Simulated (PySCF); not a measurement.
# RhN₆H₁₈ (+3): ligand-field states, part 3 of 3

PySCF 2.14.0. Atoms count from 0.

## (8) Ligand-field states: state-averaged CASSCF (bond length × 1.09)

Job settings and geometry (Å):

```
{"job": {"kind": "lf", "basis": {"metal": "x2c-TZVPall", "ligand": "x2c-SVPall"}, "nevpt": true, "reuse": true}, "charge": 3, "metal": "Rh", "open_shell": "d6"}
Rh     0.000000     0.000000     0.000000
N      0.000000     0.000000     2.283600
H      0.942357     0.000000     2.673937
H     -0.471179     0.816105     2.673937
H     -0.471179    -0.816105     2.673937
N      0.000000     0.000000    -2.283600
H     -0.942357     0.000000    -2.673937
H      0.471179     0.816105    -2.673937
H      0.471179    -0.816105    -2.673937
N      2.283600     0.000000     0.000000
H      2.673937     0.942357     0.000000
H      2.673937    -0.471179     0.816105
H      2.673937    -0.471179    -0.816105
N     -2.283600     0.000000     0.000000
H     -2.673937    -0.942357     0.000000
H     -2.673937     0.471179     0.816105
H     -2.673937     0.471179    -0.816105
N      0.000000     2.283600     0.000000
H      0.000000     2.673937     0.942357
H      0.816105     2.673937    -0.471179
H     -0.816105     2.673937    -0.471179
N     -0.000000    -2.283600     0.000000
H     -0.000000    -2.673937    -0.942357
H      0.816105    -2.673937     0.471179
H     -0.816105    -2.673937     0.471179
```

With the program's defaults for keys left out, this is: state-averaged CASSCF of the metal d shell, SC-NEVPT2 on the averaged canonical orbitals, state-interaction spin-orbit coupling.

The log of the run:

```text
basis functions 237, electrons 102, active (6e, 5o)
start from the orbitals of the previous structure
stage 1: DIIS on the effective Fock matrix, level shift 0.30
cycle   1  E = -5115.8571626759  dE = -5.116e+03  max|g| = 5.040e+00
cycle   2  E = -5117.1942264813  dE = -1.337e+00  max|g| = 2.931e-01
cycle   3  E = -5117.2525455607  dE = -5.832e-02  max|g| = 8.830e-02
cycle   4  E = -5117.2586327983  dE = -6.087e-03  max|g| = 3.945e-02
cycle   5  E = -5117.2601853867  dE = -1.553e-03  max|g| = 1.936e-02
cycle   6  E = -5117.2604566931  dE = -2.713e-04  max|g| = 7.824e-03
cycle   7  E = -5117.2605226326  dE = -6.594e-05  max|g| = 3.712e-03
cycle   8  E = -5117.2605376698  dE = -1.504e-05  max|g| = 1.879e-03
cycle   9  E = -5117.2605417369  dE = -4.067e-06  max|g| = 9.895e-04
cycle  10  E = -5117.2605425722  dE = -8.353e-07  max|g| = 5.132e-04
cycle  11  E = -5117.2605428111  dE = -2.389e-07  max|g| = 2.655e-04
cycle  12  E = -5117.2605428652  dE = -5.407e-08  max|g| = 1.229e-04
cycle  13  E = -5117.2605428805  dE = -1.534e-08  max|g| = 5.663e-05
cycle  14  E = -5117.2605428851  dE = -4.610e-09  max|g| = 2.776e-05
cycle  15  E = -5117.2605428865  dE = -1.347e-09  max|g| = 1.376e-05
cycle  16  E = -5117.2605428868  dE = -3.474e-10  max|g| = 9.839e-06
converged average energy = -5117.2605428868

 mult deg   label        CASSCF/cm-1   NEVPT2/cm-1
   1   1   1Ag                 0.0           0.0
   3   1   3Ag              9909.8       21783.3
   3   2   3Eg              9954.6       21839.8
   3   1   3Ag             14629.0       26443.5
   3   2   3Eg             14675.1       26486.8
   1   1   1Ag             16176.1       27457.1
   1   2   1Eg             16219.0       27510.4
   5   1   5Ag             13087.3       35421.8
   5   2   5Eg             13198.2       35554.5
   1   1   1Ag             25270.4       36235.0
   1   2   1Eg             25310.8       36258.8
   3   2   3Eg             28293.5       48061.1
   3   1   3Ag             28326.0       48095.9
   3   1   3Ag             29165.2       48981.6
   3   2   3Eg             29220.7       49054.6
   3   2   3Eg             34628.2       52884.6
   3   1   3Ag             34633.3       52885.1
   3   2   3Eg             33246.3       53360.6
   3   1   3Ag             33324.3       53463.6
   3   2   3Eg             33567.2       53821.5
   1   1   1Ag             36709.3       55172.5
   1   2   1Eg             36774.0       55273.1
   1   2   1Eg             37524.5       56710.0
   1   1   1Ag             38874.8       58044.1
   1   1   1Ag             44040.6       61381.5
   1   2   1Eg             44086.3       61448.1
   1   1   1Ag             43259.7       61983.2
   1   2   1Eg             43299.5       62033.1
   5   2   5Eg             33984.7       62256.5
   1   1   1Ag             43975.4       62414.5
   3   1   3Ag             46644.1       63761.1
   3   2   3Eg             46703.9       63856.8
   3   1   3Ag             45578.9       67116.1
   1   2   1Eg             52784.3       70376.0
   1   2   1Eg             55116.7       73943.3
   1   1   1Ag             55175.2       74021.7
   3   2   3Eg             49966.4       75568.9
   3   1   3Ag             54124.6       79163.1
   3   2   3Eg             54185.3       79224.7
   1   2   1Eg             59472.0       80395.5
   3   2   3Eg             54759.1       80605.8
   3   1   3Ag             54824.1       80684.5
   3   1   3Ag             55391.9       81298.4
   3   2   3Eg             58396.5       83020.9
   1   2   1Eg             63624.3       84822.2
   1   1   1Ag             63679.4       84890.6
   3   1   3Ag             65298.5       85770.9
   1   1   1Ag             63008.1       85952.8
   1   1   1Ag             62367.2       86230.3
   1   1   1Ag             65177.5       88510.5
   1   2   1Eg             65242.3       88592.8
   1   2   1Eg             79223.6       92981.0
   3   1   3Ag             72946.7       94915.1
   3   2   3Eg             73018.3       95135.1
   1   1   1Ag             80262.6       95945.0
   3   2   3Eg             73089.4       96011.5
   3   1   3Ag             73119.8       96188.8
   1   2   1Eg             80354.7      100892.1
   1   1   1Ag             80397.3      100954.9
   1   1   1Ag             78443.5      103130.8

spin-orbit levels / cm-1
      0.00  x1  1Ag 0.98
  21265.89  x2  3Eg 0.58 3Ag 0.37
  21370.42  x1  3Ag 0.67 3Eg 0.31
  21391.26  x2  3Eg 0.83 3Ag 0.14
  22184.13  x2  3Eg 0.50 3Ag 0.44 3Eg 0.03
  22223.00  x1  3Eg 0.93
  22901.35  x1  3Eg 0.66 3Ag 0.30
  25631.55  x1  3Ag 0.49 3Eg 0.24 1Ag 0.20
  25671.31  x2  3Eg 0.60 1Eg 0.20 3Ag 0.13
  26348.06  x2  3Eg 0.62 3Ag 0.32 3Eg 0.03
  27167.35  x2  3Eg 0.51 3Ag 0.47
  27179.37  x1  3Eg 0.98
  27644.02  x1  3Eg 0.66 3Ag 0.33
  28236.02  x1  1Ag 0.77 3Ag 0.14 3Eg 0.08
  28281.45  x2  1Eg 0.78 3Eg 0.18 3Ag 0.03
  34831.13  x1  5Eg 0.56 5Ag 0.43
  34843.53  x2  5Eg 0.64 5Ag 0.34
  35544.76  x2  5Ag 0.72 5Eg 0.27
  35622.25  x2  5Eg 0.82 5Ag 0.16
  35634.54  x1  5Eg 0.98
  36377.66  x1  1Ag 0.95
  36400.35  x2  1Eg 0.94 5Eg 0.03
  36494.75  x1  5Eg 0.50 5Ag 0.46
  36496.87  x2  5Eg 0.54 5Ag 0.40 1Eg 0.04
  36519.92  x2  5Eg 0.65 5Ag 0.32
  36572.46  x1  5Eg 0.98
  36588.08  x1  5Eg 0.89 5Ag 0.08
  47707.65  x2  3Eg 0.52 3Ag 0.24 3Eg 0.14
  48101.43  x2  3Eg 0.74 3Ag 0.11 3Eg 0.07
  48105.28  x1  3Ag 0.49 3Eg 0.38 3Eg 0.13
```

It took 52 s on 1 thread of Arm Neoverse N1, shared host; peak memory 0.65 GiB.

Warnings kept with the result: strongly covalent, metal-shell active space is small for this complex.

In short:

```
             quantity      value
spin-orbit constant ζ  1222 cm⁻¹
```

Powder susceptibility:

```
T (K)  χT (cm³ K/mol)  μ(eff)
    2           0.000    0.04
   20           0.002    0.12
  100           0.009    0.27
  300           0.026    0.46
```

## (9) Ligand field across the series

From the NEVPT2 states (cm⁻¹; the spread is that of the fitted one-electron ligand-field levels):

```
step             setting  ground state    next state  orbital spread  Racah B     ζ  μ(eff), 300 K
   2            as given           1Ag  3Ag at 32396           39373      748  1209           0.35
   3  bond length × 0.92           1Ag  3Ag at 47501           54928      684  1190           0.26
   4  bond length × 0.95           1Ag  3Ag at 41064           48370      714  1199           0.29
   5  bond length × 0.98           1Ag  3Ag at 35585           42704      737  1205           0.33
   6  bond length × 1.02           1Ag  3Ag at 29542           36345      757  1213           0.37
   7  bond length × 1.05           1Ag  3Ag at 25822           32364      769  1217           0.41
   8  bond length × 1.09           1Ag  3Ag at 21783           27850      783  1222           0.46
```

## (10) Results

What follows sums up all 3 parts.

| quantity | value |
| --- | --- |
| spin-orbit constant ζ (step 2, state-averaged CASSCF) | 1209 cm⁻¹ |
| ground multiplicity, μ(eff) at 300 K (step 2, 6 donors at 2.10 Å) | 1, 0.35 μB |
| ground multiplicity, μ(eff) at 300 K (step 3, 6 donors at 1.93 Å) | 1, 0.26 μB |
| ground multiplicity, μ(eff) at 300 K (step 4, 6 donors at 1.99 Å) | 1, 0.29 μB |
| ground multiplicity, μ(eff) at 300 K (step 5, 6 donors at 2.05 Å) | 1, 0.33 μB |
| ground multiplicity, μ(eff) at 300 K (step 6, 6 donors at 2.14 Å) | 1, 0.37 μB |
| ground multiplicity, μ(eff) at 300 K (step 7, 6 donors at 2.20 Å) | 1, 0.41 μB |
| ground multiplicity, μ(eff) at 300 K (step 8, 6 donors at 2.28 Å) | 1, 0.46 μB |

What this shows: In step 2, χT goes from 0.00 at 2 K to 0.02 cm³ K/mol at 300 K: the ground level is non-magnetic, and only a small temperature-independent term remains. The spread of the ligand-field levels runs from 27850 cm⁻¹ (bond length × 1.09) to 54928 cm⁻¹ (bond length × 0.92); μ(eff) at 300 K: 0.26 to 0.46 μB. The bonding is strongly covalent, and an active space of the metal's shell alone is small for it, so these values are rough.
